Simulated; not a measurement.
**NbAu: one candidate structure**

Aim: relax NbAu from this start, CoSn type (P6/mmm, No. 191), and see where it ends.

Program: an electronic-structure code. Level of theory: DFT PBE, scalar-relativistic, plane waves, PAW. These are calculated values, not measurements.

## Step 1: The structure to begin with

It takes space group P6/mmm (No. 191, hexagonal). Conventional cell: a = 5.198 Å, b = 5.198 Å, c = 4.194 Å, α = 90.00°, β = 90.00°, γ = 120.00°. Nb (site symmetry mmm) is surrounded by 6 Au at 2.58 to 2.60 Å and 4 Nb at 2.60 Å. Around Au (site symmetry 6/mmm) lie 6 Nb at 2.60 Å. Around Au (site symmetry -6m2) lie 6 Nb at 2.58 Å.

Structure file:

```xyz
6
Lattice="5.1981 0.0000 0.0000 -2.5991 4.5017 0.0000 0.0000 0.0000 4.1939" Properties=species:S:1:pos:R:3 pbc="T T T"
Nb    2.5991    0.0000    0.0000
Nb    1.2995    2.2509    0.0000
Nb   -1.2995    2.2509    0.0000
Au    0.0000    0.0000    0.0000
Au    0.0000    3.0011    2.0970
Au    2.5991    1.5006    2.0970
```

## Step 2: Quick check of gap, pressure and forces

input.yaml reads:

```yaml
crystal:
  lattice:
    - [5.1981307066, 0.0, 0.0]
    - [-2.5990653533, 4.5017132441, 0.0]
    - [0.0, 0.0, 4.1939463655]
  atoms:
    - { symbol: Nb, position: [0.5, 0.0, 0.0] }
    - { symbol: Nb, position: [0.5, 0.5, 0.0] }
    - { symbol: Nb, position: [0.0, 0.5, 0.0] }
    - { symbol: Au, position: [0.0, 0.0, 0.0] }
    - { symbol: Au, position: [0.3333333333, 0.6666666667, 0.5] }
    - { symbol: Au, position: [0.6666666667, 0.3333333333, 0.5] }
basis:
  ecutwfc: 420
kpoints:
  mp_grid: { grid: [6, 6, 4] }
hamiltonian:
  xc: pbe
scf:
  occupations: { method: gaussian, width: 0.1 }
  lower_state_search: "off"
output:
  forces: true
  stress: true
  eigenvalues: true
```

Command:

```bash
> dft run input.yaml --threads 1 --pin off --max-ram 2560MiB --backend cpu --events-out ev --progress --plain --runs-dir out
```

Log, cut to the lines that bear on the results:

```text
Warning: RAYON_NUM_THREADS=1 ignored (pool sized by the plan → 1); use --threads N
[...]
Pseudopotentials: kind: paw
Pseudopotential: Nb, paw, valence charge 13, recommended cutoff 420 eV (normal), Nb.paw
Pseudopotential: Au, paw, valence charge 19, recommended cutoff 420 eV (normal), Au.paw
Functional definition: PBE
[...]
Crystal: 6 atoms, lattice volume = 98.140 Å³
Basis set: ecut = 420 eV, 1881 PW (Γ), exchange–correlation on 72×72×60 points (8 copies of the dense FFT grid, shifted against one another)
Bands: 58, of which v1, the nominal top of the filled ones, is band 48 counted from 1 (47 counted from 0)
Symmetry: 24 space group operations
Space group: P6/mmm (ITA 191), of the structure as read, at distance tolerance 4.6e-5 Å
k-points: 21 of 144
[...]
SCF iter   1: F=—  HF=-53098.005468 eV  |F-HF|=—  |Δ(HF+E_count)|=         —  Δρ=9.90e-3  dr2=1.06e-1  ethr=1.77e-3  ⟨swp⟩=6.0  Hψ=4227  notcnv=0
[...]
SCF iter   7: F=-53097.987443 eV  HF=-53097.987443 eV  |F-HF|=3.78e-9  |Δ(HF+E_count)|=   3.75e-8  Δρ=6.28e-6  dr2=2.41e-8  ethr=1.04e-10  ⟨swp⟩=10.0  Hψ=5236  notcnv=0
[...]
SCF converged after 7 iterations
Free energy (F): -53097.987443 eV
[...]
E sigma→0 (E₀):  -53097.974156 eV
Entropy (-TS):   -0.026573 eV (-4.429 meV/atom)
Fermi energy:    21.138818 eV
[...]
--- Forces (eV/Å), atoms counted from 1 ---
  atom   1  Nb    -0.00000000    -0.00000000     0.00000000
  atom   2  Nb     0.00000000     0.00000000     0.00000000
  atom   3  Nb     0.00000000     0.00000000     0.00000000
  atom   4  Au     0.00000000    -0.00000000     0.00000000
  atom   5  Au    -0.00000000    -0.00000000     0.00000000
  atom   6  Au     0.00000000     0.00000000     0.00000000
[...]
--- Stress (GPa, compression-positive) ---
       59.120178      -0.000000       0.000000
        0.000000      59.120178       0.000000
        0.000000       0.000000      74.194894
  P = ⅓ Tr σ = 64.1451 GPa (641.451 kbar)
--- Band table (eV; the first three rows and the last of 21) ---
[...]
```

Run time: 5.1 s. Hardware: 1 thread of Intel Xeon Platinum 8488C (Sapphire Rapids), shared host; peak memory 0.45 GiB.

The probe gives pressure 64.1 GPa, largest force 0.00 eV/Å, gap on this mesh none (metal). Stress or forces are large, so a loose relaxation on a coarse mesh comes first.

## Step 3: A loose first relaxation

Changes to input.yaml since step 2:

```diff
@@ -25 +25,6 @@
   eigenvalues: true
+relax:
+  adjacent_minimum: "off"
+  f_tol: 0.04
+  max_steps: 70
+  cell: { stress_tol: 0.4 }
```

Command:

```bash
> dft run input.yaml --threads 1 --pin off --max-ram 2560MiB --backend cpu --events-out ev --progress --plain --runs-dir out
```

Log:

```text
Warning: RAYON_NUM_THREADS=1 ignored (pool sized by the plan → 1); use --threads N
Engine: dft, x86_64-unknown-linux-gnu
[... 4 set-up lines as earlier in the session ...]
  parameter kappa = 0.804
  parameter beta = 0.06672455060314922
  exchange = pbe_x(kappa = kappa, mu = beta*pi^2/3)
  correlation = pbe_c(beta = beta)
Crystal: 6 atoms, lattice volume = 98.140 Å³
Basis set: ecut = 420 eV, 1881 PW (Γ), exchange–correlation on 72×72×60 points (8 copies of the dense FFT grid, shifted against one another)
Bands: 58, of which v1, the nominal top of the filled ones, is band 48 counted from 1 (47 counted from 0)
[... 2 set-up lines as earlier in the session ...]
k-points: 21 of 144
Non-local potential: Nb, projectors of the file, l = 0: 3, l = 1: 2, l = 2: 2, l = 3: 1
Non-local potential: Au, projectors of the file, l = 0: 3, l = 1: 2, l = 2: 2, l = 3: 1
PAW form: soft (Blöchl's): semilocal exchange-correlation on the pseudo side does not see the compensation charge
PAW one-centre angular grid: Nb, 590 points (default); XC on 64 Gauss nodes
PAW one-centre angular grid: Au, 590 points (default); XC on 64 Gauss nodes
Initial density: superposition of atomic densities (neutral atoms: chi_scale 0, normalization atom), corrected by the library's trained network
Initial wavefunctions: pseudopotential atomic-orbital guess
Functional: x = pbe(κ = 0.804, μ = 0.2195149727645171), c = pbe(β = 0.06672455060314922)
SCF iter   1: F=—  HF=-53098.005468 eV  |F-HF|=—  |Δ(HF+E_count)|=         —  Δρ=9.90e-3  dr2=1.06e-1  ethr=1.77e-3  ⟨swp⟩=6.0  Hψ=4227  notcnv=0
preconditioner: auto → LDOS  [metal: Δε(μ)=0.050 eV  Ē_g=7.271 eV  σ=0.100 eV  W_gap=0.27  n_scr=26 (ndim 8)  ℏωp=26.0 eV  f_vac=0.025  D(μ)=5.25/eV (n_scr^D=46)  β→1.0]
SCF iter   2: F=—  HF=-53097.988441 eV  |F-HF|=—  |Δ(HF+E_count)|=   1.70e-2  Δρ=3.30e-3  dr2=5.93e-3  ethr=1.10e-4  ⟨swp⟩=2.0  Hψ=1958  notcnv=0  defer=19
SCF iter   3: F=—  HF=-53097.987864 eV  |F-HF|=—  |Δ(HF+E_count)|=   5.77e-4  Δρ=1.19e-3  dr2=1.95e-3  ethr=6.18e-6  ⟨swp⟩=2.0  Hψ=2055  notcnv=0  defer=19
SCF iter   4: F=—  HF=-53097.987503 eV  |F-HF|=—  |Δ(HF+E_count)|=   3.61e-4  Δρ=4.52e-4  dr2=2.76e-4  ethr=2.03e-6  ⟨swp⟩=2.2  Hψ=1647  notcnv=0  defer=19
SCF iter   5: F=—  HF=-53097.987441 eV  |F-HF|=—  |Δ(HF+E_count)|=   6.24e-5  Δρ=1.33e-4  dr2=2.26e-5  ethr=2.88e-7  ⟨swp⟩=2.3  Hψ=1674  notcnv=0  defer=19
SCF iter   6: F=—  HF=-53097.987443 eV  |F-HF|=—  |Δ(HF+E_count)|=   1.80e-6  Δρ=2.10e-5  dr2=4.94e-7  ethr=2.36e-8  ⟨swp⟩=2.0  Hψ=1638  notcnv=0  defer=19
SCF iter   7: F=-53097.987443 eV  HF=-53097.987443 eV  |F-HF|=3.78e-9  |Δ(HF+E_count)|=   3.75e-8  Δρ=6.28e-6  dr2=2.41e-8  ethr=1.04e-10  ⟨swp⟩=10.0  Hψ=5236  notcnv=0
SCF 1 converged in 7 iterations: F = -53097.987443 eV  dr2 = 2.41e-8
relax step   1: F+E_penalty+E_count = -53097.98744262 eV  Δ(F+E_penalty+E_count) = +0.000e0 eV  max|allowed force component| = 1.850e-17 eV/Å  Δτ_max = 0.0000 Å  P = +64.145 GPa  Ω = 98.140 Å³  (7 SCF iters, dr2 threshold 1.00e-7 eV, accepted)
Crystal: 6 atoms, lattice volume = 110.919 Å³
Basis set: ecut = 420 eV, 2133 PW (Γ), exchange–correlation on 72×72×60 points (8 copies of the dense FFT grid, shifted against one another)
Initial density: handed on by an earlier stage of this run
Initial wavefunctions: those handed on with the density
iter 1 solved again at ethr=2.26e-3 eV; its pass at ethr=3.10e-3 eV (dr2=2.17e0 eV) is discarded
SCF iter   1: F=—  HF=-53102.020924 eV  |F-HF|=—  |Δ(HF+E_count)|=         —  Δρ=2.75e-2  dr2=2.19e0  ethr=2.26e-3  ⟨swp⟩=1.0  Hψ=5478  notcnv=0
preconditioner: auto → LDOS  [metal: Δε(μ)=0.040 eV  Ē_g=6.877 eV  σ=0.100 eV  W_gap=0.22  n_scr=26 (ndim 8)  ℏωp=24.4 eV  f_vac=0.039  D(μ)=6.81/eV (n_scr^D=70)  β→1.0]
SCF iter   2: F=—  HF=-53101.578604 eV  |F-HF|=—  |Δ(HF+E_count)|=   4.42e-1  Δρ=1.41e-2  dr2=1.90e-1  ethr=2.26e-3  ⟨swp⟩=2.2  Hψ=1936  notcnv=0
SCF iter   3: F=—  HF=-53101.574522 eV  |F-HF|=—  |Δ(HF+E_count)|=   4.08e-3  Δρ=9.38e-3  dr2=1.20e-1  ethr=1.98e-4  ⟨swp⟩=2.0  Hψ=2557  notcnv=0  defer=59
SCF iter   4: F=—  HF=-53101.547903 eV  |F-HF|=—  |Δ(HF+E_count)|=   2.66e-2  Δρ=2.11e-3  dr2=5.38e-3  ethr=1.25e-4  ⟨swp⟩=2.0  Hψ=2219  notcnv=0  defer=59
SCF iter   5: F=—  HF=-53101.547117 eV  |F-HF|=—  |Δ(HF+E_count)|=   7.86e-4  Δρ=3.41e-4  dr2=7.36e-5  ethr=5.61e-6  ⟨swp⟩=2.0  Hψ=1675  notcnv=0  defer=59
SCF iter   6: F=—  HF=-53101.547169 eV  |F-HF|=—  |Δ(HF+E_count)|=   5.21e-5  Δρ=7.01e-5  dr2=2.81e-6  ethr=7.66e-8  ⟨swp⟩=2.0  Hψ=1672  notcnv=0  defer=59
SCF iter   7: F=-53101.547172 eV  HF=-53101.547172 eV  |F-HF|=1.81e-7  |Δ(HF+E_count)|=   2.77e-6  Δρ=1.95e-5  dr2=3.41e-7  ethr=6.25e-10  ⟨swp⟩=10.5  Hψ=5393  notcnv=0
SCF 2 converged in 7 iterations: F = -53101.547172 eV  dr2 = 3.41e-7
relax step   2: F+E_penalty+E_count = -53101.54717151 eV  Δ(F+E_penalty+E_count) = -3.560e0 eV  max|allowed force component| = 6.476e-17 eV/Å  Δτ_max = 0.0000 Å  P = +27.342 GPa  Ω = 110.919 Å³  energy of the carried Pulay correction = -5.139e-3 eV  (7 SCF iters, dr2 threshold 6.00e-7 eV, accepted)
Crystal: 6 atoms, lattice volume = 122.697 Å³
Basis set: ecut = 420 eV, 2391 PW (Γ), exchange–correlation on 72×72×60 points (8 copies of the dense FFT grid, shifted against one another)
iter 1 solved again at ethr=1.50e-3 eV; its pass at ethr=3.10e-3 eV (dr2=1.44e0 eV) is discarded
SCF iter   1: F=—  HF=-53103.117940 eV  |F-HF|=—  |Δ(HF+E_count)|=         —  Δρ=2.12e-2  dr2=1.45e0  ethr=1.50e-3  ⟨swp⟩=1.0  Hψ=5012  notcnv=0
preconditioner: auto → LDOS  [metal: Δε(μ)=0.036 eV  Ē_g=6.192 eV  σ=0.100 eV  W_gap=0.20  n_scr=32 (ndim 8)  ℏωp=23.2 eV  f_vac=0.047  D(μ)=6.57/eV (n_scr^D=70)  β→1.0]
SCF iter   2: F=—  HF=-53102.859071 eV  |F-HF|=—  |Δ(HF+E_count)|=   2.59e-1  Δρ=1.49e-2  dr2=2.55e-1  ethr=1.50e-3  ⟨swp⟩=2.4  Hψ=1940  notcnv=0
SCF iter   3: F=—  HF=-53102.830927 eV  |F-HF|=—  |Δ(HF+E_count)|=   2.81e-2  Δρ=7.54e-3  dr2=9.92e-2  ethr=2.66e-4  ⟨swp⟩=2.0  Hψ=2488  notcnv=0  defer=59
SCF iter   4: F=—  HF=-53102.814099 eV  |F-HF|=—  |Δ(HF+E_count)|=   1.68e-2  Δρ=2.52e-3  dr2=1.77e-2  ethr=1.03e-4  ⟨swp⟩=2.0  Hψ=1471  notcnv=0  defer=59
SCF iter   5: F=—  HF=-53102.810910 eV  |F-HF|=—  |Δ(HF+E_count)|=   3.19e-3  Δρ=4.74e-4  dr2=6.05e-4  ethr=1.85e-5  ⟨swp⟩=2.0  Hψ=1652  notcnv=0  defer=59
SCF iter   6: F=—  HF=-53102.810853 eV  |F-HF|=—  |Δ(HF+E_count)|=   5.77e-5  Δρ=1.00e-4  dr2=1.64e-5  ethr=6.30e-7  ⟨swp⟩=2.0  Hψ=1652  notcnv=0  defer=59
SCF iter   7: F=—  HF=-53102.810842 eV  |F-HF|=—  |Δ(HF+E_count)|=   1.09e-5  Δρ=2.41e-5  dr2=7.46e-7  ethr=1.71e-8  ⟨swp⟩=2.0  Hψ=1682  notcnv=0  defer=58
SCF iter   8: F=-53102.810842 eV  HF=-53102.810842 eV  |F-HF|=3.44e-9  |Δ(HF+E_count)|=   9.63e-8  Δρ=3.27e-6  dr2=1.10e-8  ethr=6.25e-10  ⟨swp⟩=9.1  Hψ=4711  notcnv=0
SCF 3 converged in 8 iterations: F = -53102.810842 eV  dr2 = 1.10e-8
relax step   3: F+E_penalty+E_count = -53102.81084203 eV  Δ(F+E_penalty+E_count) = -1.264e0 eV  max|allowed force component| = 1.850e-17 eV/Å  Δτ_max = 0.0000 Å  P = +7.371 GPa  Ω = 122.697 Å³  energy of the carried Pulay correction = -9.387e-3 eV  (8 SCF iters, dr2 threshold 6.00e-7 eV, accepted)
[... 12 lines left out ...]
relax step   4: F+E_penalty+E_count = -53102.98164149 eV  Δ(F+E_penalty+E_count) = -1.708e-1 eV  max|allowed force component| = 1.696e-17 eV/Å  Δτ_max = 0.0000 Å  P = -1.661 GPa  Ω = 130.769 Å³  energy of the carried Pulay correction = -1.215e-2 eV  (7 SCF iters, dr2 threshold 6.00e-7 eV, accepted)
[... 11 lines left out ...]
relax step   5: F+E_penalty+E_count = -53102.99054465 eV  Δ(F+E_penalty+E_count) = -8.903e-3 eV  max|allowed force component| = 8.172e-17 eV/Å  Δτ_max = 0.0000 Å  P = +0.213 GPa  Ω = 128.892 Å³  energy of the carried Pulay correction = -1.156e-2 eV  (6 SCF iters, dr2 threshold 6.00e-7 eV, accepted)
[... 12 lines left out ...]
relax step   6: F+E_penalty+E_count = -53103.02440480 eV  Δ(F+E_penalty+E_count) = -3.386e-2 eV  max|allowed force component| = 6.476e-17 eV/Å  Δτ_max = 0.0000 Å  P = +0.725 GPa  Ω = 128.892 Å³  stress off target by 8.48e-1 GPa  SCF on the basis re-selected at this cell (its energy is not comparable with the rows above)  (7 SCF iters)
[... 11 lines left out ...]
relax step   7: F+E_penalty+E_count = -53103.02604822 eV  Δ(F+E_penalty+E_count) = -1.643e-3 eV  max|allowed force component| = 2.429e-17 eV/Å  Δτ_max = 0.0000 Å  P = +0.033 GPa  Ω = 129.630 Å³  energy of the carried Pulay correction = -1.800e-4 eV  (5 SCF iters, dr2 threshold 6.00e-7 eV, accepted)
iter 1 solved again at ethr=1.36e-7 eV; its pass at ethr=3.10e-3 eV (dr2=1.31e-4 eV) is discarded
SCF iter   1: F=—  HF=-53103.026189 eV  |F-HF|=—  |Δ(HF+E_count)|=         —  Δρ=6.79e-5  dr2=2.34e-7  ethr=1.36e-7  ⟨swp⟩=4.0  Hψ=7509  notcnv=0
preconditioner: auto → LDOS  [metal: Δε(μ)=0.027 eV  Ē_g=5.519 eV  σ=0.100 eV  W_gap=0.15  n_scr=26 (ndim 8)  ℏωp=22.6 eV  f_vac=0.055  D(μ)=3.75/eV (n_scr^D=26)  β→1.0]
SCF iter   2: F=—  HF=-53103.026240 eV  |F-HF|=—  |Δ(HF+E_count)|=   5.09e-5  Δρ=9.32e-6  dr2=1.22e-7  ethr=2.44e-10  ⟨swp⟩=3.0  Hψ=2408  notcnv=0
SCF iter   3: F=—  HF=-53103.026240 eV  |F-HF|=—  |Δ(HF+E_count)|=   9.36e-8  Δρ=4.65e-6  dr2=2.23e-8  ethr=1.27e-10  ⟨swp⟩=2.0  Hψ=2211  notcnv=0
SCF iter   4: F=-53103.026240 eV  HF=-53103.026240 eV  |F-HF|=6.02e-9  |Δ(HF+E_count)|=   5.80e-8  Δρ=1.40e-6  dr2=1.84e-9  ethr=4.00e-12  ⟨swp⟩=4.0  Hψ=4650  notcnv=0
SCF 8 converged in 4 iterations: F = -53103.026240 eV  dr2 = 1.84e-9
relax step   8: F+E_penalty+E_count = -53103.02624019 eV  Δ(F+E_penalty+E_count) = -1.920e-4 eV  max|allowed force component| = 1.850e-17 eV/Å  Δτ_max = 0.0000 Å  P = +0.031 GPa  Ω = 129.630 Å³  stress off target by 3.10e-2 GPa  SCF on the basis re-selected at this cell (its energy is not comparable with the rows above)  (4 SCF iters)
basis re-selected at this cell: Δ(F+E_penalty+E_count) = -1.920e-4 eV, ΔP = -0.003 GPa vs the last step (what re-selecting the basis moved, of the pressure what is left beyond the Pulay correction that the steps carried, after the strain that the cell walked since its last selection, with what the two solves' SCF thresholds leave and, on support functions, any second-order correction that the steps lacked; it is no measure of the basis error at this ecutwfc). This SCF's stress stands 3.10e-2 GPa from its target on what of the cell is left free (relax.cell.stress_tol is 4.00e-1 GPa) and its largest allowed force component is 1.85e-17 eV/Å (relax.f_tol is 4.00e-2 eV/Å): within both
SCF converged after 4 iterations
Free energy (F): -53103.026240 eV
Harris-Foulkes:  -53103.026240 eV  (|F-HF|=6.02e-9)
Internal energy: -53103.007492 eV  (E = F + TS)
E sigma→0 (E₀):  -53103.016866 eV
Entropy (-TS):   -0.018748 eV (-3.125 meV/atom)
Fermi energy:    14.817278 eV
--- Per-component energies (eV) ---
  E_band       = -1294.967595
  E_kinetic    = 2993.148598
  E_local      = -9728.807370  (includes V_loc(G=0)·N_el)
  E_nonlocal   = 574.100479
  E_hartree    = 3866.524013
  E_xc         = -1209.891422
  E_vxc        = -1463.292681  (∫ρ·V_xc dr)
  E_paw        = -38336.229413  (= ΣΔE_a)
  E_vpaw       = -1403.172520  (= ΣTr[D̂ρ^β])
  E_aug_tail   = 0.004277  (compensation charges beyond the density's cutoff)
  E_ewald      = -11261.856654
  E_smearing   = -0.018748  (= −TS)
  E_closure    = 0.000000  (closes the sum)
  Σ components = -53103.026240   (vs F -53103.026240, Δ=0.00e0)
--- Forces (eV/Å), atoms counted from 1 ---
  atom   1  Nb     0.00000000     0.00000000     0.00000000
  atom   2  Nb     0.00000000    -0.00000000     0.00000000
  atom   3  Nb     0.00000000    -0.00000000     0.00000000
  atom   4  Au    -0.00000000     0.00000000     0.00000000
  atom   5  Au     0.00000000    -0.00000000     0.00000000
  atom   6  Au    -0.00000000     0.00000000     0.00000000
  max |Σ_I F_I| component: 6.94e-18 eV/Å
--- Stress (GPa, compression-positive) ---
        0.031047      -0.000000       0.000000
        0.000000       0.031047       0.000000
        0.000000       0.000000       0.030518
  P = ⅓ Tr σ = 0.0309 GPa (0.309 kbar)
--- Band table (eV; the first three rows and the last of 21) ---
  k-point 0: bands = ["-90.8783", "-90.7988", "-90.7979", "-42.3939", "-42.3939", "-42.3478", "-42.3439", "-42.1446", "-42.1446", "-42.1239", "-42.1239", "-42.0589", "-40.2007", "-39.9948", "-39.9948", "-16.9240", "-16.4992", "-16.4992", "-16.3894", "-16.1981", "-16.1981", "-15.7880", "-15.4658", "-15.4658", "7.6376", "9.0500", "9.2800", "9.2800", "9.6429", "9.8804", "9.8804", "10.3816", "10.3816", "10.4488", "10.4867", "10.4867", "11.0141", "11.0141", "11.0467", "11.0467", "11.9525", "11.9802", "12.7993", "13.6038", "13.6038", "15.0983", "15.2046", "15.2046", "15.6645", "15.6645", "15.8352", "17.0192", "17.0192", "17.2932", "18.1945", "18.1945", "18.4769", "18.4769"]
  k-point 1: bands = ["-90.8783", "-90.7988", "-90.7979", "-42.3939", "-42.3939", "-42.3498", "-42.3441", "-42.1442", "-42.1442", "-42.1239", "-42.1239", "-42.0589", "-40.1979", "-39.9954", "-39.9954", "-16.9192", "-16.4996", "-16.4996", "-16.3984", "-16.1966", "-16.1966", "-15.7879", "-15.4663", "-15.4663", "8.1045", "9.2115", "9.2115", "9.2904", "9.4577", "9.7388", "9.9863", "9.9863", "10.0895", "10.0895", "10.6896", "10.6896", "10.7842", "10.7842", "11.3000", "11.3000", "11.9122", "12.1482", "13.0099", "13.7920", "13.7920", "14.7290", "15.2371", "15.2371", "15.7967", "15.7967", "15.8926", "17.2497", "17.3034", "17.3034", "18.1094", "18.1094", "18.4855", "18.4855"]
  k-point 2: bands = ["-90.8783", "-90.7988", "-90.7979", "-42.3939", "-42.3939", "-42.3518", "-42.3442", "-42.1438", "-42.1438", "-42.1239", "-42.1239", "-42.0590", "-40.1951", "-39.9960", "-39.9960", "-16.9144", "-16.4999", "-16.4999", "-16.4073", "-16.1951", "-16.1951", "-15.7879", "-15.4667", "-15.4667", "8.6238", "8.9058", "9.1188", "9.1188", "9.7862", "9.9857", "9.9857", "10.0458", "10.0458", "10.4152", "10.5626", "10.7594", "10.7594", "10.8085", "10.8085", "11.3662", "11.3662", "11.7473", "13.4273", "13.8436", "13.8436", "14.1048", "14.8099", "14.8099", "17.2071", "17.4355", "17.6994", "17.6994", "17.7104", "17.7104", "17.7862", "17.7862", "17.8463", "17.8463"]
  k-point 20: bands = ["-90.8783", "-90.7983", "-90.7983", "-42.3962", "-42.3962", "-42.3478", "-42.3478", "-42.1453", "-42.1338", "-42.1338", "-42.1223", "-42.0589", "-40.0935", "-40.0935", "-39.9962", "-16.3993", "-16.3993", "-16.3695", "-16.3026", "-16.3026", "-16.1954", "-15.9743", "-15.9743", "-15.6340", "9.5402", "9.5943", "9.5943", "9.9926", "9.9926", "10.1364", "10.1626", "10.1626", "10.3699", "10.3699", "10.4186", "10.6470", "10.6470", "10.7815", "11.7913", "12.1981", "12.2822", "12.2822", "12.9100", "12.9100", "12.9914", "13.6654", "13.6654", "13.8944", "15.2324", "15.2324", "15.4147", "15.4147", "16.6165", "17.3198", "17.3198", "17.3850", "17.5983", "17.5983"]
--- Relaxed structure (6 steps of the walk, 6 accepted, 2 SCFs on fresh bases) ---
  F+E_penalty+E_count = -53103.02624019 eV   max|allowed force component| = 1.850e-17 eV/Å   (the final SCF, on the basis selected at the relaxed cell)
  cell:  # Å, volume = 129.6295 Å³
    - [5.580463290346382, -2.532125183116294e-34, 0.0]
    - [-2.790231645173191, 4.832822974326462, 0.0]
    - [0.0, 0.0, 4.8065433471906]
  atoms:
    - { symbol: Nb, position: [0.5, 9.989930325236696e-36, 0.0] }
    - { symbol: Nb, position: [0.5, 0.5, 0.0] }
    - { symbol: Nb, position: [0.0, 0.5, 0.0] }
    - { symbol: Au, position: [-8.277895875839674e-36, 2.3582177533551388e-35, 0.0] }
    - { symbol: Au, position: [0.33333333333333337, 0.6666666666666669, 0.5] }
    - { symbol: Au, position: [0.6666666666666667, 0.33333333333333337, 0.5] }
```

It took 59 s on 1 thread of Intel Xeon Platinum 8488C (Sapphire Rapids), shared host; peak memory 0.5 GiB.

Step by step:

```
step  energy from step 1 (eV/cell)  largest force component (eV/Å)  pressure (GPa)  volume (Å³)
   1                        0.0000                          0.0000           64.15        98.14
   2                       -3.5597                          0.0000           27.34       110.92
   3                       -4.8234                          0.0000            7.37       122.70
   4                       -4.9942                          0.0000           -1.66       130.77
   5                       -5.0031                          0.0000            0.21       128.89
   6                       -5.0370                          0.0000            0.73       128.89
   7                       -5.0386                          0.0000            0.03       129.63
   8                       -5.0388                          0.0000            0.03       129.63
```

Step 1 is the start. Steps 6, 8 each repeat the geometry before them on a plane-wave basis chosen anew, so the energy can jump there without any move.

|  | before | after | change |
| --- | --- | --- | --- |
| a (Å) | 5.198 | 5.580 | +7.4 % |
| b (Å) | 5.198 | 5.580 | +7.4 % |
| c (Å) | 4.194 | 4.807 | +14.6 % |
| volume (Å³/atom) | 16.36 | 21.60 | +32.1 % |
| shortest distance (Å) | 2.579 | 2.790 | +8.2 % |
| space group (0.01 Å) | P6/mmm | P6/mmm | same |

Forces and stress were held to the start's 24 operations: a distortion of lower symmetry was not tested.

(Continued in part 2 of 2.)
